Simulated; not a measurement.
# CaBe2O3: what a guessed cell relaxes into

Aim: relax a trial structure of CaBe2O3 and see where it ends.

Computed with an electronic-structure code (DFT PBE, scalar-relativistic, plane waves, PAW, unless a step's input says otherwise).

## Step 1: The starting structure

Symmetry: P6/mmm, No. 191, hexagonal system. The conventional cell has a = 5.149 Å, b = 5.149 Å, c = 2.845 Å, α = 90.00°, β = 90.00°, γ = 120.00°. Around Ca (site symmetry 6/mmm) lie 2 Ca at 2.84 Å and 12 O at 2.94 Å and 6 Be at 2.97 Å. Be (site symmetry -6m2) is surrounded by 6 O at 2.06 Å. 

Coordinates:

```
Ca Be O
1.0
     5.14944    0.00000    0.00000
    -2.57472    4.45955    0.00000
     0.00000    0.00000    2.84483
Ca Be O
1 2 3
Cartesian
  0.0000 0.0000 0.0000
  0.0000 2.9730 0.0000
  2.5747 1.4865 0.0000
  2.5747 0.0000 1.4224
  1.2874 2.2298 1.4224
  -1.2874 2.2298 1.4224
```

The cell is invented: species swapped into a database cell of YB2Ru3 (P6/mmm, No. 191), with Ca on the Y sites, Be on the B sites and O on the Ru sites. Lengths come from tabulated atomic sizes and are only a guess.

## Step 2: Probe: one point on a coarse mesh

File input.yaml:

```yaml
crystal:
  lattice:
    - [5.14943953, 0.0, 0.0]
    - [-2.57471976, 4.45954545, 0.0]
    - [0.0, 0.0, 2.84482724]
  atoms:
    - { symbol: Ca, position: [0.0, 0.0, 0.0] }
    - { symbol: Be, position: [0.33333333, 0.66666667, 0.0] }
    - { symbol: Be, position: [0.66666667, 0.33333333, 0.0] }
    - { symbol: O, position: [0.5, 0.0, 0.5] }
    - { symbol: O, position: [0.5, 0.5, 0.5] }
    - { symbol: O, position: [0.0, 0.5, 0.5] }
basis:
  ecutwfc: 420
kpoints:
  mp_grid: { grid: [6, 6, 6] }
hamiltonian:
  xc: pbe
scf:
  occupations: { method: gaussian, width: 0.1 }
  lower_state_search: "off"
output:
  forces: true
  stress: true
  eigenvalues: true
```

Launch:

```console
dft run input.yaml --threads 1 --pin off --max-ram 2560MiB --backend cpu --events-out ev --progress --plain --runs-dir out
```

Log (excerpt; [...] marks lines left out):

```text
[...]
SCF converged after 6 iterations
Free energy (F): -3705.828648 eV
[...]
E sigma→0 (E₀):  -3705.828575 eV
Entropy (-TS):   -0.000146 eV (-0.024 meV/atom)
Fermi energy:    7.577319 eV
[...]
--- Forces (eV/Å), atoms counted from 1 ---
  atom   1  Ca    -0.00000000    -0.00000000    -0.00000000
  atom   2  Be    -0.00000000    -0.00000000    -0.00000000
  atom   3  Be    -0.00000000     0.00000000     0.00000000
  atom   4  O     -0.00000000     0.00000000     0.00000000
  atom   5  O     -0.00000000     0.00000000     0.00000000
  atom   6  O     -0.00000000     0.00000000    -0.00000000
[...]
--- Stress (GPa, compression-positive) ---
      -11.133016       0.000000       0.000000
       -0.000000     -11.133016       0.000000
        0.000000       0.000000     -46.958152
  P = ⅓ Tr σ = -23.0747 GPa (-230.747 kbar)
--- Band table (eV; the first three rows and the last of 28) ---
  k-point 0: bands = ["-34.6514", "-15.5162", "-15.5162", "-15.2127", "-10.8062", "-9.2709", "-9.2709", "1.2101", "3.1384", "3.1384", "4.9801", "6.4135", "6.4135", "6.8452", "6.9952", "6.9952", "7.6987", "8.8230", "9.8246", "9.8246", "12.4126"]
[...]
```

It took 2.4 s on 1 thread of Arm Neoverse V1, shared host; peak memory 0.32 GiB.

From the probe: pressure -23.1 GPa, largest force 0.00 eV/Å, gap on this mesh 0.30 eV. A guess like this is first relaxed loosely on the coarse mesh.

## Step 3: Coarse relaxation

Changes to input.yaml since step 2:

```diff
@@ -25 +25,6 @@
   eigenvalues: true
+relax:
+  adjacent_minimum: "off"
+  f_tol: 0.04
+  max_steps: 70
+  cell: { stress_tol: 0.4 }
```

Launch:

```console
dft run input.yaml --threads 1 --pin off --max-ram 2560MiB --backend cpu --events-out ev --progress --plain --runs-dir out
```

Log:

```text
Warning: RAYON_NUM_THREADS=1 ignored (pool sized by the plan → 1); use --threads N
Engine: dft, aarch64-unknown-linux-gnu
Pseudopotentials: kind: paw
Pseudopotential: Ca, paw, valence charge 10, recommended cutoff 420 eV (normal), Ca.paw
Pseudopotential: Be, paw, valence charge 2, recommended cutoff 420 eV (normal), Be.paw
Pseudopotential: O, paw, valence charge 6, recommended cutoff 420 eV (normal), O.paw
Functional definition: PBE
  parameter kappa = 0.804
  parameter beta = 0.06672455060314922
  exchange = pbe_x(kappa = kappa, mu = beta*pi^2/3)
  correlation = pbe_c(beta = beta)
Crystal: 6 atoms, lattice volume = 65.329 Å³
Basis set: ecut = 420 eV, 1287 PW (Γ), exchange–correlation on 72×72×40 points (8 copies of the dense FFT grid, shifted against one another)
Bands: 22, of which v1, the nominal top of the filled ones, is band 16 counted from 1 (15 counted from 0)
Symmetry: 24 space group operations
Space group: P6/mmm (ITA 191), of the structure as read, at distance tolerance 4.0e-5 Å
k-points: 28 of 216
Non-local potential: Ca, projectors of the file, l = 0: 3, l = 1: 2, l = 2: 2
Non-local potential: Be, projectors of the file, l = 0: 2, l = 1: 2, l = 2: 1
Non-local potential: O, projectors of the file, l = 0: 2, l = 1: 2, l = 2: 1
PAW form: soft (Blöchl's): semilocal exchange-correlation on the pseudo side does not see the compensation charge
PAW one-centre angular grid: Ca, 110 points (default); XC on 64 Gauss nodes
PAW one-centre angular grid: Be, 110 points (default); XC on 64 Gauss nodes
PAW one-centre angular grid: O, 110 points (default); XC on 64 Gauss nodes
Initial density: superposition of atomic densities (neutral atoms: chi_scale 0, normalization atom), corrected by the library's trained network
Initial wavefunctions: pseudopotential atomic-orbital guess
Functional: x = pbe(κ = 0.804, μ = 0.2195149727645171), c = pbe(β = 0.06672455060314922)
SCF iter   1: F=—  HF=-3705.830617 eV  |F-HF|=—  |Δ(HF+E_count)|=         —  Δρ=3.26e-3  dr2=1.14e-2  ethr=1.77e-3  ⟨swp⟩=7.3  Hψ=3484  notcnv=0
preconditioner: auto → none  [insulator: Δε(μ)=0.429 eV  Ē_g=13.402 eV  σ=0.100 eV  W_gap=1.00  n_scr=8 (ndim 8)  ℏωp=25.2 eV  f_vac=0.000  D(μ)=0.00/eV (n_scr^D=0)  ε∞_Penn≈4.5]
SCF iter   2: F=—  HF=-3705.828663 eV  |F-HF|=—  |Δ(HF+E_count)|=   1.95e-3  Δρ=1.57e-3  dr2=1.02e-3  ethr=3.55e-5  ⟨swp⟩=2.8  Hψ=1273  notcnv=0  defer=11
SCF iter   3: F=—  HF=-3705.828699 eV  |F-HF|=—  |Δ(HF+E_count)|=   3.65e-5  Δρ=6.86e-4  dr2=1.30e-4  ethr=3.18e-6  ⟨swp⟩=2.9  Hψ=1096  notcnv=0  defer=12
SCF iter   4: F=—  HF=-3705.828779 eV  |F-HF|=—  |Δ(HF+E_count)|=   7.93e-5  Δρ=2.48e-4  dr2=2.69e-5  ethr=4.05e-7  ⟨swp⟩=2.0  Hψ=946  notcnv=0  defer=12
SCF iter   5: F=—  HF=-3705.828648 eV  |F-HF|=—  |Δ(HF+E_count)|=   1.31e-4  Δρ=4.82e-5  dr2=8.47e-7  ethr=8.40e-8  ⟨swp⟩=2.1  Hψ=894  notcnv=0  defer=12
SCF iter   6: F=-3705.828648 eV  HF=-3705.828648 eV  |F-HF|=1.05e-8  |Δ(HF+E_count)|=   5.37e-7  Δρ=7.48e-6  dr2=1.78e-8  ethr=3.13e-10  ⟨swp⟩=8.1  Hψ=2857  notcnv=0
SCF 1 converged in 6 iterations: F = -3705.828648 eV  dr2 = 1.78e-8
relax step   1: F+E_penalty+E_count = -3705.82864828 eV  Δ(F+E_penalty+E_count) = +0.000e0 eV  max|allowed force component| = 4.086e-17 eV/Å  Δτ_max = 0.0000 Å  P = -23.075 GPa  Ω = 65.329 Å³  (6 SCF iters, dr2 threshold 1.00e-7 eV, accepted)
Crystal: 6 atoms, lattice volume = 61.194 Å³
Basis set: ecut = 420 eV, 1215 PW (Γ), exchange–correlation on 72×72×40 points (8 copies of the dense FFT grid, shifted against one another)
Initial density: handed on by an earlier stage of this run
Initial wavefunctions: those handed on with the density
iter 1 solved again at ethr=5.49e-5 eV; its pass at ethr=3.10e-3 eV (dr2=1.76e-2 eV) is discarded
SCF iter   1: F=—  HF=-3706.710676 eV  |F-HF|=—  |Δ(HF+E_count)|=         —  Δρ=6.99e-3  dr2=1.84e-2  ethr=5.49e-5  ⟨swp⟩=2.0  Hψ=3378  notcnv=0
preconditioner: auto → none  [metal: Δε(μ)=0.133 eV  Ē_g=13.602 eV  σ=0.100 eV  W_gap=0.47  n_scr=8 (ndim 8)  ℏωp=26.0 eV  f_vac=0.000  D(μ)=0.29/eV (n_scr^D=0)]
SCF iter   2: F=—  HF=-3706.705077 eV  |F-HF|=—  |Δ(HF+E_count)|=   5.60e-3  Δρ=2.83e-3  dr2=2.23e-3  ethr=5.49e-5  ⟨swp⟩=2.0  Hψ=1181  notcnv=0
SCF iter   3: F=—  HF=-3706.704848 eV  |F-HF|=—  |Δ(HF+E_count)|=   2.29e-4  Δρ=9.05e-4  dr2=1.73e-4  ethr=6.95e-6  ⟨swp⟩=2.4  Hψ=1086  notcnv=0
SCF iter   4: F=—  HF=-3706.704714 eV  |F-HF|=—  |Δ(HF+E_count)|=   1.34e-4  Δρ=1.84e-4  dr2=9.52e-6  ethr=5.41e-7  ⟨swp⟩=2.5  Hψ=1078  notcnv=0
iter 5 did not close the SCF: its close was put off for the readings that it lacked (scf_convergence_deferred on its scf_iter line)
SCF iter   5: F=-3706.704720 eV  HF=-3706.704720 eV  |F-HF|=1.92e-7  |Δ(HF+E_count)|=   5.82e-6  Δρ=4.22e-5  dr2=5.14e-7  ethr=2.97e-8  ⟨swp⟩=2.2  Hψ=898  notcnv=0
SCF iter   6: F=-3706.704720 eV  HF=-3706.704720 eV  |F-HF|=7.86e-10  |Δ(HF+E_count)|=   2.85e-7  Δρ=2.17e-6  dr2=2.35e-9  ethr=1.61e-9  ⟨swp⟩=1.9  Hψ=2004  notcnv=0
the search or the solves at the SCF's close seem to have found levels that the self-consistency loop had missed (the run counts 4). By its estimate they hold under 1e-12 electrons; where the run keeps them, the occupations were computed again with them
SCF 2 converged in 6 iterations: F = -3706.704720 eV  dr2 = 2.35e-9
relax step   2: F+E_penalty+E_count = -3706.70471987 eV  Δ(F+E_penalty+E_count) = -8.761e-1 eV  max|allowed force component| = 3.932e-17 eV/Å  Δτ_max = 0.0000 Å  P = -19.309 GPa  Ω = 61.194 Å³  energy of the carried Pulay correction = +1.413e-2 eV  (6 SCF iters, dr2 threshold 6.00e-7 eV, accepted)
Crystal: 6 atoms, lattice volume = 54.922 Å³
Basis set: ecut = 420 eV, 1047 PW (Γ), exchange–correlation on 72×72×40 points (8 copies of the dense FFT grid, shifted against one another)
iter 1 solved again at ethr=1.43e-4 eV; its pass at ethr=3.10e-3 eV (dr2=4.57e-2 eV) is discarded
SCF iter   1: F=—  HF=-3707.403957 eV  |F-HF|=—  |Δ(HF+E_count)|=         —  Δρ=8.82e-3  dr2=4.64e-2  ethr=1.43e-4  ⟨swp⟩=1.0  Hψ=3353  notcnv=0
preconditioner: auto → none  [metal: Δε(μ)=0.082 eV  Ē_g=14.136 eV  σ=0.100 eV  W_gap=0.43  n_scr=8 (ndim 8)  ℏωp=27.4 eV  f_vac=0.000  D(μ)=0.85/eV (n_scr^D=6)]
SCF iter   2: F=—  HF=-3707.390905 eV  |F-HF|=—  |Δ(HF+E_count)|=   1.31e-2  Δρ=3.90e-3  dr2=7.18e-3  ethr=1.43e-4  ⟨swp⟩=2.0  Hψ=1196  notcnv=0
SCF iter   3: F=—  HF=-3707.389506 eV  |F-HF|=—  |Δ(HF+E_count)|=   1.40e-3  Δρ=1.39e-3  dr2=4.88e-4  ethr=2.24e-5  ⟨swp⟩=2.6  Hψ=1100  notcnv=0
SCF iter   4: F=—  HF=-3707.389422 eV  |F-HF|=—  |Δ(HF+E_count)|=   8.49e-5  Δρ=5.64e-4  dr2=9.78e-5  ethr=1.53e-6  ⟨swp⟩=2.3  Hψ=931  notcnv=0
SCF iter   5: F=—  HF=-3707.389443 eV  |F-HF|=—  |Δ(HF+E_count)|=   2.11e-5  Δρ=1.03e-4  dr2=3.50e-6  ethr=3.06e-7  ⟨swp⟩=2.6  Hψ=975  notcnv=0
SCF iter   6: F=-3707.389445 eV  HF=-3707.389445 eV  |F-HF|=1.52e-8  |Δ(HF+E_count)|=   2.09e-6  Δρ=1.17e-5  dr2=7.16e-8  ethr=1.87e-9  ⟨swp⟩=5.2  Hψ=2731  notcnv=0
the search or the solves at the SCF's close seem to have found levels that the self-consistency loop had missed (the run counts 1). By its estimate they hold under 1e-12 electrons; where the run keeps them, the occupations were computed again with them
SCF 3 converged in 6 iterations: F = -3707.389445 eV  dr2 = 7.16e-8
relax step   3: F+E_penalty+E_count = -3707.38944470 eV  Δ(F+E_penalty+E_count) = -6.847e-1 eV  max|allowed force component| = 4.318e-17 eV/Å  Δτ_max = 0.0000 Å  P = -8.959 GPa  Ω = 54.922 Å³  energy of the carried Pulay correction = +3.870e-2 eV  (6 SCF iters, dr2 threshold 6.00e-7 eV, accepted)
[... 12 lines left out ...]
relax step   4: F+E_penalty+E_count = -3707.50625100 eV  Δ(F+E_penalty+E_count) = -1.168e-1 eV  max|allowed force component| = 8.250e-17 eV/Å  Δτ_max = 0.0000 Å  P = +3.781 GPa  Ω = 50.317 Å³  energy of the carried Pulay correction = +5.866e-2 eV  (6 SCF iters, dr2 threshold 6.00e-7 eV, accepted)
[... 12 lines left out ...]
relax step   5: F+E_penalty+E_count = -3707.51418491 eV  Δ(F+E_penalty+E_count) = -7.934e-3 eV  max|allowed force component| = 1.836e-17 eV/Å  Δτ_max = 0.0000 Å  P = -0.418 GPa  Ω = 51.623 Å³  energy of the carried Pulay correction = +5.279e-2 eV  (6 SCF iters, dr2 threshold 6.00e-7 eV, accepted)
[... 13 lines left out ...]
relax step   6: F+E_penalty+E_count = -3707.51502572 eV  Δ(F+E_penalty+E_count) = -8.408e-4 eV  max|allowed force component| = 1.773e-17 eV/Å  Δτ_max = 0.0000 Å  P = +0.014 GPa  Ω = 51.479 Å³  energy of the carried Pulay correction = +5.345e-2 eV  (6 SCF iters, dr2 threshold 5.99e-7 eV, accepted)
[... 12 lines left out ...]
relax step   7: F+E_penalty+E_count = -3707.49840201 eV  Δ(F+E_penalty+E_count) = +1.662e-2 eV  max|allowed force component| = 1.696e-17 eV/Å  Δτ_max = 0.0000 Å  P = -0.692 GPa  Ω = 51.479 Å³  stress off target by 7.99e-1 GPa  SCF on the basis re-selected at this cell (its energy is not comparable with the rows above)  (6 SCF iters)
[... 14 lines left out ...]
relax step   8: F+E_penalty+E_count = -3707.49986716 eV  Δ(F+E_penalty+E_count) = -1.465e-3 eV  max|allowed force component| = 2.621e-17 eV/Å  Δτ_max = 0.0000 Å  P = +0.017 GPa  Ω = 51.257 Å³  energy of the carried Pulay correction = +9.912e-4 eV  (6 SCF iters, dr2 threshold 6.00e-7 eV, accepted)
iter 1 solved again at ethr=1.28e-7 eV; its pass at ethr=3.10e-3 eV (dr2=4.09e-5 eV) is discarded
SCF iter   1: F=—  HF=-3707.499488 eV  |F-HF|=—  |Δ(HF+E_count)|=         —  Δρ=3.34e-5  dr2=1.17e-7  ethr=1.28e-7  ⟨swp⟩=3.1  Hψ=5207  notcnv=0
preconditioner: auto → none  [insulator: Δε(μ)=0.244 eV  Ē_g=14.636 eV  σ=0.100 eV  W_gap=0.91  n_scr=6 (ndim 8)  ℏωp=28.4 eV  f_vac=0.000  D(μ)=0.09/eV (n_scr^D=0)  ε∞_Penn≈4.8]
SCF iter   2: F=—  HF=-3707.499090 eV  |F-HF|=—  |Δ(HF+E_count)|=   3.98e-4  Δρ=1.76e-5  dr2=6.21e-8  ethr=3.66e-10  ⟨swp⟩=2.8  Hψ=1093  notcnv=0
SCF iter   3: F=—  HF=-3707.499090 eV  |F-HF|=—  |Δ(HF+E_count)|=   2.52e-8  Δρ=8.47e-6  dr2=7.27e-9  ethr=1.94e-10  ⟨swp⟩=2.7  Hψ=1057  notcnv=0
iter 4 did not close the SCF: its close was put off for the readings that it lacked (scf_convergence_deferred on its scf_iter line)
SCF iter   4: F=-3707.499090 eV  HF=-3707.499090 eV  |F-HF|=1.93e-9  |Δ(HF+E_count)|=   1.44e-8  Δρ=2.98e-6  dr2=5.71e-10  ethr=2.27e-11  ⟨swp⟩=2.2  Hψ=986  notcnv=0
iter 5 did not close the SCF: its close was put off for the readings that it lacked (scf_convergence_deferred on its scf_iter line)
SCF iter   5: F=-3707.499090 eV  HF=-3707.499090 eV  |F-HF|=2.23e-11  |Δ(HF+E_count)|=   2.02e-9  Δρ=4.70e-7  dr2=5.09e-11  ethr=1.78e-12  ⟨swp⟩=2.0  Hψ=1057  notcnv=0
SCF iter   6: F=-3707.499090 eV  HF=-3707.499090 eV  |F-HF|=1.36e-12  |Δ(HF+E_count)|=  4.00e-11  Δρ=1.24e-7  dr2=7.21e-12  ethr=1.00e-12  ⟨swp⟩=1.0  Hψ=1344  notcnv=0
SCF 9 converged in 6 iterations: F = -3707.499090 eV  dr2 = 7.21e-12
relax step   9: F+E_penalty+E_count = -3707.49909034 eV  Δ(F+E_penalty+E_count) = +7.768e-4 eV  max|allowed force component| = 3.547e-17 eV/Å  Δτ_max = 0.0000 Å  P = -0.008 GPa  Ω = 51.257 Å³  stress off target by 9.47e-3 GPa  SCF on the basis re-selected at this cell (its energy is not comparable with the rows above)  (6 SCF iters)
basis re-selected at this cell: Δ(F+E_penalty+E_count) = +7.768e-4 eV, ΔP = -0.025 GPa vs the last step (what re-selecting the basis moved, of the pressure what is left beyond the Pulay correction that the steps carried, after the strain that the cell walked since its last selection, with what the two solves' SCF thresholds leave and, on support functions, any second-order correction that the steps lacked; it is no measure of the basis error at this ecutwfc). This SCF's stress stands 9.47e-3 GPa from its target on what of the cell is left free (relax.cell.stress_tol is 4.00e-1 GPa) and its largest allowed force component is 3.55e-17 eV/Å (relax.f_tol is 4.00e-2 eV/Å): within both
SCF converged after 6 iterations
Free energy (F): -3707.499090 eV
Harris-Foulkes:  -3707.499090 eV  (|F-HF|=1.36e-12)
Internal energy: -3707.498629 eV  (E = F + TS)
E sigma→0 (E₀):  -3707.498860 eV
Entropy (-TS):   -0.000461 eV (-0.077 meV/atom)
Fermi energy:    10.310834 eV
--- Per-component energies (eV) ---
  E_band       = -62.202700
  E_kinetic    = 851.141467
  E_local      = -1412.749943  (includes V_loc(G=0)·N_el)
  E_nonlocal   = 215.144167
  E_hartree    = 479.170624
  E_xc         = -401.440162
  E_vxc        = -499.996637  (∫ρ·V_xc dr)
  E_paw        = -1451.213977  (= ΣΔE_a)
  E_vpaw       = -174.090158  (= ΣTr[D̂ρ^β])
  E_aug_tail   = 0.007156  (compensation charges beyond the density's cutoff)
  E_ewald      = -1987.557960
  E_smearing   = -0.000461  (= −TS)
  E_closure    = -0.000000  (closes the sum)
  Σ components = -3707.499090   (vs F -3707.499090, Δ=0.00e0)
--- Forces (eV/Å), atoms counted from 1 ---
  atom   1  Ca    -0.00000000     0.00000000     0.00000000
  atom   2  Be     0.00000000    -0.00000000     0.00000000
  atom   3  Be    -0.00000000     0.00000000    -0.00000000
  atom   4  O      0.00000000     0.00000000     0.00000000
  atom   5  O      0.00000000    -0.00000000     0.00000000
  atom   6  O      0.00000000     0.00000000     0.00000000
  max |Σ_I F_I| component: 9.25e-18 eV/Å
--- Stress (GPa, compression-positive) ---
       -0.009473      -0.000000       0.000000
       -0.000000      -0.009473       0.000000
        0.000000       0.000000      -0.006207
  P = ⅓ Tr σ = -0.0084 GPa (-0.084 kbar)
--- Band table (eV; the first three rows and the last of 28) ---
  k-point 0: bands = ["-31.8373", "-12.6159", "-12.6159", "-11.4578", "-9.4165", "-7.3882", "-7.3882", "2.5235", "4.8363", "4.8363", "8.3359", "9.3422", "9.4059", "9.4059", "9.8548", "9.8548", "10.4170", "13.1836", "13.1836", "13.7871", "16.6165", "16.6165"]
  k-point 1: bands = ["-31.6878", "-12.4981", "-12.4981", "-12.2968", "-9.1037", "-7.0940", "-7.0940", "2.6826", "5.0674", "5.0674", "6.4950", "8.1486", "8.1486", "9.5012", "9.5457", "9.5457", "12.1443", "13.8841", "13.8841", "14.9742", "15.4172", "15.4172"]
  k-point 2: bands = ["-31.3706", "-13.7767", "-12.2529", "-12.2529", "-8.4285", "-6.4116", "-6.4116", "3.0286", "3.8304", "5.5090", "5.5090", "5.6071", "5.6071", "9.8362", "9.8592", "9.8592", "13.9591", "13.9591", "14.8202", "14.8202", "15.5217", "17.1781"]
  k-point 27: bands = ["-31.2012", "-14.4321", "-12.1386", "-12.1386", "-7.2422", "-7.2422", "-6.0143", "3.7102", "3.7102", "4.4505", "5.8176", "5.8176", "7.1638", "8.2035", "8.2035", "9.3675", "12.3554", "12.3554", "13.7843", "13.7843", "14.6973", "19.3831"]
--- Relaxed structure (7 steps of the walk, 7 accepted, 2 SCFs on fresh bases) ---
  F+E_penalty+E_count = -3707.49909034 eV   max|allowed force component| = 3.547e-17 eV/Å   (the final SCF, on the basis selected at the relaxed cell)
  cell:  # Å, volume = 51.2567 Å³
    - [4.876779008918074, -2.7338993843985544e-9, -3.3858495898395118e-34]
    - [-2.438389502091411, 4.2234145117327, 9.820807305868372e-35]
    - [-1.2753581884099807e-33, 1.360382067637313e-34, 2.4885923741466467]
  atoms:
    - { symbol: Ca, position: [-6.035446200367354e-36, -4.79852080418683e-36, -7.624993455551256e-35] }
    - { symbol: Be, position: [0.3333333333333333, 0.6666666666666666, -1.5602587764538407e-34] }
    - { symbol: Be, position: [0.6666666666666666, 0.3333333333333333, -1.8705475274774293e-34] }
    - { symbol: O, position: [0.49999999999999994, -5.169878830066947e-26, 0.5] }
    - { symbol: O, position: [0.5000000000000001, 0.5000000000000001, 0.5] }
    - { symbol: O, position: [2.7755575615628914e-17, 0.5000000000000001, 0.5] }
```

Wall time 23 s (1 thread of Arm Neoverse V1, shared host); peak memory 0.34 GiB.

Relaxation path:

```csv
step,E - E(step 1) (eV/cell),largest force component (eV/Å),pressure (GPa),volume (Å³)
1,0.0000,0.0000,-23.07,65.33
2,-0.8761,0.0000,-19.31,61.19
3,-1.5608,0.0000,-8.96,54.92
4,-1.6776,0.0000,3.78,50.32
5,-1.6855,0.0000,-0.42,51.62
6,-1.6864,0.0000,0.01,51.48
7,-1.6698,0.0000,-0.69,51.48
8,-1.6712,0.0000,0.02,51.26
9,-1.6704,0.0000,-0.01,51.26
```

Step 1 is the start. Steps 7, 9 each repeat the geometry before them on a plane-wave basis chosen anew, so the energy can jump there without any move.

|  | before | after | change |
| --- | --- | --- | --- |
| a (Å) | 5.149 | 4.877 | -5.3 % |
| b (Å) | 5.149 | 4.877 | -5.3 % |
| c (Å) | 2.845 | 2.489 | -12.5 % |
| volume (Å³/atom) | 10.89 | 8.54 | -21.5 % |
| shortest distance (Å) | 2.057 | 1.879 | -8.7 % |
| space group (0.01 Å) | P6/mmm | P6/mmm | same |

The run keeps the 24 symmetry operations of the start, so it could not have lowered the symmetry.

[end of part 1 of 2]
